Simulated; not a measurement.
# C2H4OSi (SMILES OC#C[SiH3]): r2SCAN/cc-pVDZ

Aim: the vertical singlet–triplet gap of C2H4OSi at r2SCAN/cc-pVDZ, from 2 runs. 

The results are computed with an electronic-structure code.

73 further runs of the same task are left out: 73 set aside as unsound or not needed. Runs told in other sessions of the task aren't counted.

### Step 1. The system as given

C2H4OSi: 8 atoms, total charge 0, spin state singlet. SMILES: `OC#C[SiH3]`. The shape is that of a PBE0-D4/def2-TZVP optimisation.

Bond lengths: O1–C2 1.296 Å, C2–C3 1.208 Å, C3–Si4 1.808 Å, O1–H5 0.965 Å, Si4–H6 1.485 Å, Si4–H7 1.485 Å, Si4–H8 1.485 Å. Angles: O1–C2–C3 176.6°, C2–C3–Si4 179.5°, C2–O1–H5 110.6°, C3–Si4–H6 110.5°, C3–Si4–H7 109.4°, C3–Si4–H8 110.4°, H6–Si4–H7 108.9°, H6–Si4–H8 108.8°, H7–Si4–H8 108.9°.

### Step 2. The energy at r2SCAN/cc-pVDZ

Input file run.yaml:

```yaml
crystal:
  periodic: [false, false, false]
  atoms:
    - symbol: O
      position_ang: [2.579200, 0.927900, 0.488100]
    - symbol: C
      position_ang: [1.380900, 0.489600, 0.263100]
    - symbol: C
      position_ang: [0.263000, 0.053700, 0.119800]
    - symbol: Si
      position_ang: [-1.409600, -0.594800, -0.108400]
    - symbol: H
      position_ang: [2.920800, 1.394400, -0.284700]
    - symbol: H
      position_ang: [-2.349500, 0.046300, 0.846200]
    - symbol: H
      position_ang: [-1.863400, -0.311200, -1.494000]
    - symbol: H
      position_ang: [-1.429300, -2.063000, 0.114200]
basis:
  gaussian:
    orbitals: cc-pVDZ
hamiltonian:
  xc: {name: r2SCAN}
accuracy: high
output: {orbitals: {seedname: orbitals}}
```

Run with:

```bash
$ dft run run.yaml --threads 1 --pin off --max-ram 2610MiB --events-out events.jsonl --progress --plain --runs-dir runs
```

The program printed:

```text
Warning: RAYON_NUM_THREADS=1 ignored (pool sized by the plan → 1); use --threads N
Functional definition: r2SCAN
  name "r2SCAN"
  parameter k0 = 0.174
  parameter k1 = 0.065
  parameter a1 = 4.9479
  exchange = r2scan_x(k0 = k0, k1 = k1, a1 = a1)
  correlation = r2scan_c
1782 factors; integrals over basis functions are off by at most 3.8e-9 eV
mean field evaluation 1: about -12053.2639 eV, gradient 4.7e1 eV
mean field evaluation 2: about -12048.1194 eV, gradient 6.2e1 eV
mean field evaluation 4: about -12058.4825 eV, gradient 3.4e0 eV
mean field evaluation 8: about -12058.5056 eV, gradient 5.1e-1 eV
mean field evaluation 16: about -12058.5062 eV, gradient 1.3e-5 eV
mean field -12058.50623886 eV, -443.1419307291 hartree, gradient 8.4e-8 eV, S^2 0.000000; 0 other end points of the search recorded, 0 dependent functions left out
reference -12058.50623963 eV, -443.1419307572 hartree; 19, 19 occupied and 61, 61 virtual orbitals, 1782 factors
Total energy: -12058.50623963 eV, -443.1419307572 hartree
```

Run time: 10 s. Hardware: 1 thread of Arm Neoverse V1, shared host; peak memory 0.24 GiB.

### Step 3. The triplet, same level

Input file input.yaml:

```yaml
crystal:
  periodic: [false, false, false]
  atoms:
    - {symbol: O, position_ang: [2.579200, 0.927900, 0.488100]}
    - {symbol: C, position_ang: [1.380900, 0.489600, 0.263100]}
    - {symbol: C, position_ang: [0.263000, 0.053700, 0.119800]}
    - {symbol: Si, position_ang: [-1.409600, -0.594800, -0.108400]}
    - {symbol: H, position_ang: [2.920800, 1.394400, -0.284700]}
    - {symbol: H, position_ang: [-2.349500, 0.046300, 0.846200]}
    - {symbol: H, position_ang: [-1.863400, -0.311200, -1.494000]}
    - {symbol: H, position_ang: [-1.429300, -2.063000, 0.114200]}
basis:
  gaussian: {orbitals: cc-pVDZ}
magnetization: {spin_polarized: true, initial_magnetization: 2}
hamiltonian: {xc: {name: r2SCAN}}
accuracy: high
output: {orbitals: {seedname: orbitals}}
```

Run with:

```bash
$ dft run input.yaml --threads 1 --pin off --max-ram 2610MiB --events-out events.jsonl --progress --plain --runs-dir runs
```

The program printed (excerpt; [...] marks lines left out):

```text
Warning: RAYON_NUM_THREADS=1 ignored (pool sized by the plan → 1); use --threads N
[... 2 set-up lines as earlier in the session ...]
[...]
1782 factors; integrals over basis functions are off by at most 3.8e-9 eV
[...]
mean field -12053.32574136 eV, -442.9515509575 hartree, gradient 6.0e-8 eV, S^2 2.008601; 16 other end points of the search recorded, 0 dependent functions left out
reference -12053.32574361 eV, -442.9515510401 hartree; 20, 18 occupied and 60, 62 virtual orbitals, 1782 factors
Total energy: -12053.32574361 eV, -442.9515510401 hartree
```

Wall time 62 s (1 thread of Arm Neoverse V1, shared host); peak memory 0.39 GiB.

### Step 4. Summary of results

At r2SCAN/cc-pVDZ:

| quantity | value |
| --- | --- |
| singlet: total energy | -443.14193 Eh |
| singlet: HOMO energy | -6.14 eV |
| singlet: LUMO energy | -0.11 eV |
| singlet: HOMO–LUMO gap | 6.02 eV |
| triplet: total energy | -442.95155 Eh |
| triplet: HOMO energy (highest over α and β) | -1.49 eV |
| triplet: ⟨S²⟩ | 2.009 |
| vertical energy of the triplet above the singlet | 5.180 eV |

At this shape the triplet lies 5.18 eV (500 kJ/mol) above the singlet.
